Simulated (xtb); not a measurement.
**[CuP3H9]+ ([Cu(PH3)3]+): GFN2-xTB**

What is the energy change on altering one bond length of [CuP3H9]+ ([Cu(PH3)3]+) at GFN2-xTB? 

The calculation is run with xtb 6.7.1.

**1. Starting point**

The species is [CuP3H9]+ (13 atoms), meant as a singlet with charge +1. As SMILES, `[PH3]->[Cu+](<-[PH3])<-[PH3]`. Geometry: a GFN2-xTB relaxation, a rough one for these elements and not checked as a minimum.

Bond lengths: Cu1–P2 2.326 Å, Cu1–P6 2.326 Å, Cu1–P10 2.326 Å, P2–H3 1.378 Å, P2–H4 1.378 Å, P2–H5 1.378 Å, P6–H7 1.378 Å, P6–H8 1.377 Å, P6–H9 1.378 Å, P10–H11 1.378 Å, P10–H12 1.377 Å, P10–H13 1.378 Å. Some angles: P2–Cu1–P6 120.0°, P2–Cu1–P10 119.6°, P6–Cu1–P10 120.4°, Cu1–P2–H3 121.6°, Cu1–P2–H4 119.9°, Cu1–P2–H5 120.6°, Cu1–P6–H7 120.1°, Cu1–P6–H8 120.1°, Cu1–P6–H9 121.6°, Cu1–P10–H11 120.2°.

**2. Energy and forces at GFN2-xTB**

struc.xyz reads:

```xyz
13
CuH9P3
Cu    -0.006670     0.003160     0.006150
P      2.319560     0.003950    -0.009300
H      3.041240     1.175250     0.064280
H      3.000540    -0.524030    -1.085020
H      3.026860    -0.667990     0.963980
P     -1.168720     2.017520    -0.001990
H     -0.892130     2.971830    -0.956630
H     -1.099780     2.859120     1.086210
H     -2.538770     2.060010    -0.140030
P     -1.155660    -2.019030     0.016310
H     -2.054370    -2.311420    -0.986680
H     -1.983080    -2.344060     1.068360
H     -0.489020    -3.224330    -0.025640
```

Run with:

```bash
$ xtb struc.xyz --json --grad -c 1 -u 0 --gfn 2 > run.log 2> xtb.err
```

What it wrote:

```text
* xtb version 6.7.1
[...]
          :  # basis functions                  49          :
[...]
          :  # electrons                        34          :
[...]
          :  Hamiltonian                  GFN2-xTB          :
[...]
          :  net charge                          1          :
          :  unpaired electrons                  0          :
[...]
   *** convergence criteria satisfied after 10 iterations ***
[...]
         ::                     SUMMARY                     ::
         :::::::::::::::::::::::::::::::::::::::::::::::::::::
         :: total energy             -15.650104459044 Eh    ::
         :: gradient norm              0.000815189292 Eh/a0 ::
         :: HOMO-LUMO gap              4.324781339725 eV    ::
         ::.................................................::
         :: SCC energy               -15.751741782291 Eh    ::
         :: -> isotropic ES            0.081767983925 Eh    ::
         :: -> anisotropic ES         -0.008894731127 Eh    ::
         :: -> anisotropic XC         -0.000427584015 Eh    ::
         :: -> dispersion             -0.008432245385 Eh    ::
         :: repulsion energy           0.101637323247 Eh    ::
         :: add. restraining           0.000000000000 Eh    ::
         :: total charge               1.000000000000 e     ::
         :::::::::::::::::::::::::::::::::::::::::::::::::::::
[...]
        17        2.0000           -0.5146308             -14.0038 (HOMO)
        18                         -0.3556980              -9.6790 (LUMO)
[...]
     #   Z          covCN         q      C6AA      α(0)
     1  29 Cu       2.723     0.112   147.577    27.662
     2  15 P        3.840     0.051   157.958    22.577
     3   1 H        0.977     0.083     1.944     2.179
     4   1 H        0.977     0.080     1.975     2.196
     5   1 H        0.977     0.081     1.965     2.191
     6  15 P        3.840     0.053   157.894    22.572
     7   1 H        0.977     0.081     1.967     2.191
     8   1 H        0.978     0.081     1.968     2.192
     9   1 H        0.977     0.083     1.942     2.177
    10  15 P        3.840     0.052   157.923    22.574
    11   1 H        0.977     0.081     1.968     2.192
    12   1 H        0.978     0.081     1.965     2.191
    13   1 H        0.977     0.083     1.947     2.181
[...]
molecular dipole:
                 x           y           z       tot (Debye)
 q only:       -0.009       0.005       0.002
   full:       -0.005       0.003       0.001       0.015
molecular quadrupole (traceless):
[...]
          | TOTAL ENERGY              -15.650104459044 Eh   |
          | GRADIENT NORM               0.000815189292 Eh/α |
          | HOMO-LUMO GAP               4.324781339725 eV   |
           -------------------------------------------------
[...]
```

Standard error:

```text
normal termination of xtb
```

It took 0.072 s on 1 thread of Intel Xeon Platinum 8375C at 2.90GHz (Ice Lake), shared host.

**3. The distorted shape**

in.coord reads:

```
$coord angs
    -1.1697630     0.0027650     0.0138750  Cu
     2.3195600     0.0039500    -0.0093000  P
     3.0412400     1.1752500     0.0642800  H
     3.0005400    -0.5240300    -1.0850200  H
     3.0268600    -0.6679900     0.9639800  H
    -2.3318130     2.0171250     0.0057350  P
    -2.0552230     2.9714350    -0.9489050  H
    -2.2628730     2.8587250     1.0939350  H
    -3.7018630     2.0596150    -0.1323050  H
    -2.3187530    -2.0194250     0.0240350  P
    -3.2174630    -2.3118150    -0.9789550  H
    -3.1461730    -2.3444550     1.0760850  H
    -1.6521130    -3.2247250    -0.0179150  H
$end
```

Run with:

```bash
$ xtb --gfn 2 -c 1 --grad -- in.coord > run.log
```

What it wrote:

```text
* xtb version 6.7.1
[...]
          :  # basis functions                  49          :
[...]
          :  # electrons                        34          :
[...]
          :  Hamiltonian                  GFN2-xTB          :
[...]
          :  net charge                          1          :
          :  unpaired electrons                  0          :
[...]
   *** convergence criteria satisfied after 11 iterations ***
[...]
         ::                     SUMMARY                     ::
         :::::::::::::::::::::::::::::::::::::::::::::::::::::
         :: total energy             -15.621615618858 Eh    ::
         :: gradient norm              0.026554282336 Eh/a0 ::
         :: HOMO-LUMO gap              4.418846273574 eV    ::
         ::.................................................::
         :: SCC energy               -15.720910631854 Eh    ::
         :: -> isotropic ES            0.086846527228 Eh    ::
         :: -> anisotropic ES         -0.012926016058 Eh    ::
         :: -> anisotropic XC         -0.001597778317 Eh    ::
         :: -> dispersion             -0.007067317945 Eh    ::
         :: repulsion energy           0.099295012996 Eh    ::
         :: add. restraining           0.000000000000 Eh    ::
         :: total charge               1.000000000000 e     ::
         :::::::::::::::::::::::::::::::::::::::::::::::::::::
[...]
        17        2.0000           -0.5222724             -14.2118 (HOMO)
        18                         -0.3598828              -9.7929 (LUMO)
[...]
     #   Z          covCN         q      C6AA      α(0)
     1  29 Cu       1.821     0.257   145.239    27.442
     2  15 P        2.938    -0.151   167.193    23.231
     3   1 H        0.977     0.064     2.146     2.289
     4   1 H        0.977     0.063     2.161     2.297
     5   1 H        0.977     0.063     2.155     2.294
     6  15 P        3.840     0.098   155.937    22.432
     7   1 H        0.977     0.084     1.930     2.171
     8   1 H        0.978     0.084     1.933     2.173
     9   1 H        0.977     0.087     1.904     2.156
    10  15 P        3.840     0.097   155.988    22.435
    11   1 H        0.977     0.084     1.934     2.173
    12   1 H        0.978     0.084     1.932     2.172
    13   1 H        0.977     0.087     1.905     2.157
[...]
molecular dipole:
                 x           y           z       tot (Debye)
 q only:       -3.577       0.002       0.023
   full:       -2.896       0.002       0.019       7.360
molecular quadrupole (traceless):
[...]
          | TOTAL ENERGY              -15.621615618858 Eh   |
          | GRADIENT NORM               0.026554282336 Eh/α |
          | HOMO-LUMO GAP               4.418846273574 eV   |
           -------------------------------------------------
[...]
```

Standard error:

```text
normal termination of xtb
```

Run time: 0.06 s. Hardware: 1 thread of Intel Xeon Platinum 8375C at 2.90GHz (Ice Lake), shared host.

**4. Results**

Level: GFN2-xTB.

```
                                                          quantity          value
                                         first shape: total energy   -15.65010 Eh
                                          first shape: HOMO energy      -14.00 eV
                                          first shape: LUMO energy       -9.68 eV
                                        first shape: HOMO–LUMO gap        4.32 eV
                                    first shape: dispersion energy  -22.14 kJ/mol
                             first shape: largest force on an atom     0.024 eV/Å
                       first shape: mean polarisability (D4 model)    115.1 bohr³
                                     distorted shape: total energy   -15.62162 Eh
                                      distorted shape: HOMO energy      -14.21 eV
                                      distorted shape: LUMO energy       -9.79 eV
                                    distorted shape: HOMO–LUMO gap        4.42 eV
                                distorted shape: dispersion energy  -18.56 kJ/mol
                         distorted shape: largest force on an atom     1.051 eV/Å
                   distorted shape: mean polarisability (D4 model)    115.4 bohr³
energy change with the Cu1–P2 bond stretched from 2.326 to 3.489 Å       0.775 eV
```

What this shows: With the Cu1–P2 bond stretched from 2.326 to 3.489 Å the energy rises by 0.78 eV (74.8 kJ/mol). Mulliken charges (distorted shape) run from -0.15 on P2 to +0.26 on Cu1.
